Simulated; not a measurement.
# Sc3B2P: one candidate of a structure search, part 2 of 2

Aim: relax a trial structure of Sc3B2P and see where it ends.

DFT PBE, scalar-relativistic, plane waves, PAW. The steps go on from the part before.

### Step 4. Spin check on a coarse mesh

Input file input.yaml:

```yaml
crystal:
  lattice:
    - [6.3986066419, 0.0, 0.0]
    - [-3.199303321, 5.5413559007, 0.0]
    - [0.0, 0.0, 3.0195776158]
  atoms:
    - { symbol: Sc, position: [0.0, 0.5, 0.0], spin: 1.0 }
    - { symbol: Sc, position: [0.5, 0.5, 0.0], spin: 1.0 }
    - { symbol: Sc, position: [0.5, 0.0, 0.0], spin: 1.0 }
    - { symbol: B, position: [0.6666666667, 0.3333333333, 0.5] }
    - { symbol: B, position: [0.3333333333, 0.6666666667, 0.5] }
    - { symbol: P, position: [0.0, 0.0, 0.5] }
basis:
  ecutwfc: 420
kpoints:
  mp_grid: { grid: [3, 3, 6] }
hamiltonian:
  xc: pbe
scf:
  occupations: { method: gaussian, width: 0.1 }
  lower_state_search: "off"
output:
  forces: true
  stress: true
  eigenvalues: true
  populations: true
magnetization:
  spin_polarized: true
```

Launch:

```console
dft run input.yaml --threads 1 --pin off --max-ram 2560MiB --backend cpu --events-out ev --progress --plain --runs-dir out
```

Output, shortened:

```text
[...]
SCF converged after 18 iterations
Magnetization: -0.0000 μB (22.0000 up, 22.0000 down)
Absolute magnetization: 0.0000 μB (∫|ρ↑−ρ↓|, with the PAW one-centre terms)
Spin contamination: 0.0000 ħ² per cell (⟨S²⟩ above its minimum at these occupations)
Per-site moments (μB) at R_I (Å): [(-1.4254203012921372e-6, 0.9840792044174622), (-1.4254203015011108e-6, 0.9840792044174625), (-1.4254203012782823e-6, 0.9840792044174622), (-3.457408020341858e-6, 0.9840792044174622), (-3.457408020244365e-6, 0.9840792044174622), (-3.6859951031472555e-6, [...]
Free energy (F): -7474.119487 eV
[...]
E sigma→0 (E₀):  -7474.100581 eV
Entropy (-TS):   -0.037813 eV (-6.302 meV/atom)
Fermi energy:    8.584185 eV
[...]
--- Forces (eV/Å), atoms counted from 1 ---
  atom   1  Sc     0.00000000     0.00000000     0.00000000
  atom   2  Sc     0.00000000     0.00000000     0.00000000
  atom   3  Sc     0.00000000     0.00000000     0.00000000
  atom   4  B     -0.00000000     0.00000000    -0.00000000
  atom   5  B      0.00000000    -0.00000000     0.00000000
  atom   6  P     -0.00000000     0.00000000     0.00000000
[...]
--- Stress (GPa, compression-positive) ---
       -0.069815       0.000000       0.000000
        0.000000      -0.069815       0.000000
        0.000000       0.000000      -1.006353
  P = ⅓ Tr σ = -0.3820 GPa (-3.820 kbar)
--- Band table (eV; the first three rows and the last of 24) ---
[...]
--- Löwdin populations: 6 sites ---
  site symbol       q [e]    m [muB]
     0     Sc     10.2176    -0.0000
     1     Sc     10.2176    -0.0000
     2     Sc     10.2176    -0.0000
     3      B      3.9341    -0.0000
     4      B      3.9341    -0.0000
     5      P      5.3302    -0.0000
  spilling = 0.003380 (of n_electrons = 44.000000)
```

Wall time 24 s (1 thread of Intel Xeon at 2.50GHz (Skylake/Cascade Lake), shared host); peak memory 0.44 GiB.

Site by site:

```tsv
atom	Löwdin electrons
Sc1	10.22
Sc2	10.22
Sc3	10.22
B4	3.93
B5	3.93
P6	5.33
```

The same cell is solved with trial moments on Sc. The largest site moment that stays is 0.00 μB and the cell's total 0.00 μB. The workflow keeps spin only above 0.25 μB on a site, so the next run goes without spin.

### Step 5. Final relaxation

The end of the coarse run is made exact in the group found at a tolerance of 0.06 Å and reduced to its primitive cell.

Input file input.yaml:

```yaml
crystal:
  lattice:
    - [6.3986066419, 0.0, 0.0]
    - [-3.199303321, 5.5413559007, 0.0]
    - [0.0, 0.0, 3.0195776158]
  atoms:
    - { symbol: Sc, position: [0.0, 0.5, 0.0] }
    - { symbol: Sc, position: [0.5, 0.5, 0.0] }
    - { symbol: Sc, position: [0.5, 0.0, 0.0] }
    - { symbol: B, position: [0.6666666667, 0.3333333333, 0.5] }
    - { symbol: B, position: [0.3333333333, 0.6666666667, 0.5] }
    - { symbol: P, position: [0.0, 0.0, 0.5] }
basis:
  ecutwfc: 420
kpoints:
  mp_grid: { grid: [6, 6, 12] }
hamiltonian:
  xc: pbe
scf:
  occupations: { method: gaussian, width: 0.1 }
output:
  forces: true
  stress: true
  eigenvalues: true
  write_density: true
  write_potential: true
  elf: true
  volumetric_format: npy
relax:
  adjacent_minimum: "off"
  f_tol: 0.01
  max_steps: 80
  cell: { stress_tol: 0.05 }
```

Launch:

```console
dft run input.yaml --threads 1 --pin off --max-ram 2560MiB --backend cpu --events-out ev --progress --plain --runs-dir out
```

Output, shortened:

```text
Warning: RAYON_NUM_THREADS=1 ignored (pool sized by the plan → 1); use --threads N
[...]
Pseudopotentials: kind: paw
Pseudopotential: Sc, paw, valence charge 11, recommended cutoff 420 eV (normal), Sc.paw
Pseudopotential: B, paw, valence charge 3, recommended cutoff 420 eV (normal), B.paw
Pseudopotential: P, paw, valence charge 5, recommended cutoff 420 eV (normal), P.paw
Functional definition: PBE
[...]
Crystal: 6 atoms, lattice volume = 107.065 Å³
Basis set: ecut = 420 eV, 2075 PW (Γ), exchange–correlation on 90×90×48 points (8 copies of the dense FFT grid, shifted against one another)
Bands: 28, of which v1, the nominal top of the filled ones, is band 22 counted from 1 (21 counted from 0)
Symmetry: 24 space group operations
Space group: P6/mmm (ITA 191), of the structure as read, at distance tolerance 4.7e-5 Å
k-points: 49 of 432
[...]
       -0.000000      -0.000000      -0.003196
  P = ⅓ Tr σ = 0.0052 GPa (0.052 kbar)
--- Band table (eV; the first three rows and the last of 49) ---
[...]
--- Relaxed structure (2 steps of the walk, 2 accepted, 1 SCFs on fresh bases) ---
  F+E_penalty+E_count = -7474.19633501 eV   max|allowed force component| = 3.161e-17 eV/Å   (the final SCF, on the basis selected at the relaxed cell)
  cell:  # Å, volume = 106.8961 Å³
    - [6.378029331143044, 2.877455733446775e-11, -8.856092562372982e-31]
    - [-3.1890146655964418, 5.523535426837761, -1.7011277089210723e-19]
    - [2.7556241553022036e-34, -9.269729725960062e-20, 3.0342979485523385]
  atoms:
    - { symbol: Sc, position: [-2.3521695949079704e-40, 0.5000000000000001, 0.0] }
    - { symbol: Sc, position: [0.5000000000000001, 0.5, 0.0] }
    - { symbol: Sc, position: [0.5000000000000001, -2.4490849858595984e-51, 2.1895288505075267e-47] }
    - { symbol: B, position: [0.666666666666667, 0.3333333333333333, 0.5] }
    - { symbol: B, position: [0.33333333333333337, 0.6666666666666669, 0.5] }
    - { symbol: P, position: [-1.3541694921472752e-35, -3.76158192263132e-35, 0.5] }
```

Run time: 70 s. Hardware: 1 thread of Intel Xeon at 2.50GHz (Skylake/Cascade Lake), shared host; peak memory 0.48 GiB.

The steps of the relaxation:

| step | energy from step 1 (eV/cell) | largest force component (eV/Å) | pressure (GPa) | volume (Å³) |
| --- | --- | --- | --- | --- |
| 1 | 0.0000 | 0.0000 | -0.03 | 107.07 |
| 2 | -0.0011 | 0.0000 | 0.01 | 106.90 |
| 3 | -0.0010 | 0.0000 | 0.01 | 106.90 |

Step 1 is the start. Step 3 repeats the geometry before it on a plane-wave basis chosen anew for that cell, so its energy need not be comparable with the rows above.

|  | before | after | change |
| --- | --- | --- | --- |
| a (Å) | 6.399 | 6.378 | -0.3 % |
| b (Å) | 6.399 | 6.378 | -0.3 % |
| c (Å) | 3.020 | 3.034 | +0.5 % |
| volume (Å³/atom) | 17.84 | 17.82 | -0.2 % |
| shortest distance (Å) | 2.386 | 2.386 | 0.0 % |
| space group (0.01 Å) | P6/mmm | P6/mmm | same |

Forces and stress were held to the start's 24 operations: a distortion of lower symmetry was not tested.

Density in a lattice plane of the grid's cell (edges 6.38 and 6.38 Å, at 0.500 of the third edge), which holds B and P.

Values in e/Å³, 12 rows by 12 columns:
```
0.57 0.48 0.16 0.09 0.13 0.19 0.19 0.12 0.09 0.15 0.48 0.60
0.35 0.16 0.10 0.15 0.30 0.41 0.30 0.15 0.10 0.15 0.35 0.48
0.11 0.09 0.15 0.36 0.66 0.66 0.36 0.15 0.09 0.11 0.15 0.15
0.08 0.13 0.30 0.66 0.34 0.64 0.30 0.12 0.08 0.09 0.10 0.09
0.12 0.19 0.41 0.66 0.64 0.41 0.19 0.12 0.12 0.15 0.15 0.12
0.15 0.19 0.30 0.36 0.30 0.19 0.15 0.19 0.30 0.36 0.30 0.19
0.12 0.12 0.15 0.15 0.12 0.12 0.19 0.41 0.64 0.66 0.41 0.19
0.08 0.09 0.10 0.09 0.08 0.12 0.30 0.64 0.34 0.66 0.30 0.13
0.11 0.15 0.15 0.11 0.09 0.15 0.36 0.66 0.66 0.36 0.15 0.09
0.35 0.48 0.35 0.15 0.10 0.15 0.30 0.41 0.30 0.15 0.10 0.16
0.57 0.60 0.48 0.15 0.09 0.12 0.19 0.19 0.13 0.09 0.16 0.48
0.03 0.57 0.35 0.11 0.08 0.12 0.15 0.12 0.08 0.11 0.35 0.57
```
Columns run along the first of these edges and rows up along the second, over one cell in 12 and 12 even steps from the bottom left corner. Atoms in the plane (fractional): B at (0.67, 0.33), B at (0.33, 0.67), P at (1.00, 1.00).

ELF in the same plane.

Values, 12 rows by 12 columns:
```
0.52 0.84 0.53 0.24 0.39 0.46 0.46 0.38 0.24 0.53 0.85 0.57
0.81 0.53 0.29 0.59 0.77 0.79 0.78 0.59 0.28 0.53 0.81 0.85
0.34 0.24 0.59 0.80 0.53 0.54 0.80 0.59 0.24 0.34 0.53 0.53
0.17 0.39 0.77 0.53 0.01 0.51 0.78 0.39 0.18 0.24 0.28 0.24
0.18 0.46 0.79 0.54 0.51 0.78 0.46 0.19 0.39 0.59 0.59 0.38
0.17 0.46 0.78 0.80 0.78 0.46 0.17 0.46 0.78 0.80 0.78 0.46
0.18 0.38 0.59 0.59 0.39 0.19 0.46 0.78 0.51 0.54 0.79 0.46
0.17 0.24 0.28 0.24 0.18 0.39 0.78 0.51 0.01 0.53 0.77 0.39
0.34 0.53 0.53 0.34 0.24 0.59 0.80 0.54 0.53 0.80 0.59 0.24
0.81 0.85 0.81 0.53 0.28 0.59 0.78 0.79 0.77 0.59 0.29 0.53
0.52 0.57 0.85 0.53 0.24 0.38 0.46 0.46 0.39 0.24 0.53 0.84
0.03 0.52 0.81 0.34 0.17 0.18 0.17 0.18 0.17 0.34 0.81 0.52
```
Columns run along the first of these edges and rows up along the second, over one cell in 12 and 12 even steps from the bottom left corner. Atoms in the plane (fractional): B at (0.67, 0.33), B at (0.33, 0.67), P at (1.00, 1.00).

Both are smooth fields of the valence electrons: close to the nuclei they are not physical.

Outside the cores ELF peaks at 0.86 in the shell around P, 0.8 Å from P; 0.80 beside B, off the lines to its neighbours, 0.9 Å from B.

### Step 6. Changed: mixing.algorithm anderson, mixing.beta 0.05, mixing.ndim 8

Input file input.yaml:

```yaml
crystal:
  lattice:
    - [6.3780293311, 0.0, 0.0]
    - [-3.1890146656, 5.5235354268, 0.0]
    - [0.0, 0.0, 3.0342979486]
  atoms:
    - { symbol: Sc, position: [0.0, 0.5, 0.0] }
    - { symbol: Sc, position: [0.5, 0.5, 0.0] }
    - { symbol: Sc, position: [0.5, 0.0, 0.0] }
    - { symbol: B, position: [0.6666666667, 0.3333333333, 0.5] }
    - { symbol: B, position: [0.3333333333, 0.6666666667, 0.5] }
    - { symbol: P, position: [0.0, 0.0, 0.5] }
basis:
  ecutwfc: 420
kpoints:
  mp_grid: { grid: [6, 6, 12] }
hamiltonian:
  xc: pbe
scf:
  occupations: { method: gaussian, width: 0.1 }
  mixing: { algorithm: anderson, beta: 0.05, ndim: 8 }
output:
  forces: true
  eigenvalues: true
  stress: true
```

Launch:

```console
dft run input.yaml --threads 1 --pin off --max-ram 2560MiB --backend cpu --events-out ev --progress --plain --runs-dir out
```

Output, shortened:

```text
Warning: RAYON_NUM_THREADS=1 ignored (pool sized by the plan → 1); use --threads N
[...]
Pseudopotentials: kind: paw
Pseudopotential: Sc, paw, valence charge 11, recommended cutoff 420 eV (normal), Sc.paw
Pseudopotential: B, paw, valence charge 3, recommended cutoff 420 eV (normal), B.paw
Pseudopotential: P, paw, valence charge 5, recommended cutoff 420 eV (normal), P.paw
Functional definition: PBE
[...]
Crystal: 6 atoms, lattice volume = 106.896 Å³
Basis set: ecut = 420 eV, 2075 PW (Γ), exchange–correlation on 90×90×48 points (8 copies of the dense FFT grid, shifted against one another)
Bands: 28, of which v1, the nominal top of the filled ones, is band 22 counted from 1 (21 counted from 0)
Symmetry: 24 space group operations
Space group: P6/mmm (ITA 191), of the structure as read, at distance tolerance 4.7e-5 Å
k-points: 49 of 432
[...]
SCF converged after 13 iterations
Stability not checked: this state was not tested for a lower state beside it, because the mixer in use, unlike msr1, does not test its closes by its own steps (another_mixer; see scf.mixing.algorithm and scf.lower_state_search)
Free energy (F): -7474.196335 eV
[...]
E sigma→0 (E₀):  -7474.184809 eV
Entropy (-TS):   -0.023051 eV (-3.842 meV/atom)
Fermi energy:    8.580629 eV
[...]
--- Forces (eV/Å), atoms counted from 1 ---
  atom   1  Sc     0.00000000    -0.00000000     0.00000000
  atom   2  Sc     0.00000000    -0.00000000     0.00000000
  atom   3  Sc    -0.00000000    -0.00000000     0.00000000
  atom   4  B     -0.00000000    -0.00000000     0.00000000
  atom   5  B      0.00000000     0.00000000     0.00000000
  atom   6  P      0.00000000     0.00000000     0.00000000
[...]
--- Stress (GPa, compression-positive) ---
        0.009726       0.000000       0.000000
        0.000000       0.009726       0.000000
        0.000000       0.000000      -0.003238
  P = ⅓ Tr σ = 0.0054 GPa (0.054 kbar)
--- Band table (eV; the first three rows and the last of 49) ---
[...]
```

It took 27 s on 1 thread of Intel Xeon at 2.50GHz (Skylake/Cascade Lake), shared host; peak memory 0.45 GiB.

```tsv
run	ending	energy change	pressure (GPa)	gap (eV)	force (eV/Å)	cycles	time
step 5	converged	0	0.0	0.00	0.00	-	70 s
variant	converged	0.0 meV/atom	0.0	0.00	0.00	13	27 s
```

Same state: the changed mixing leaves the energy within 0.5 meV/atom.

### Step 7. Results

What follows sums up all 2 parts. Changes of volume or cell count from the first structure of part 1.

| quantity | value |
| --- | --- |
| symmetry at the end (tolerance 0.05 Å) | space group P6/mmm (No. 191) |
| conventional cell | a = 6.378 Å, b = 6.378 Å, c = 3.034 Å, α = 90.00°, β = 90.00°, γ = 120.00° |
| volume | 17.82 Å³/atom |
| energy over the elements, black P | +0.12 eV/atom |
| gap on the mesh | none (metal) |

What this shows: The space group P6/mmm (No. 191) is kept, and the volume per atom grows by 21.7 % from the first guess. With a positive formation energy it can't be a ground state. No finished test with a distortion of lower symmetry is shown, so the end may be a saddle point. Other magnetic orders were not searched.
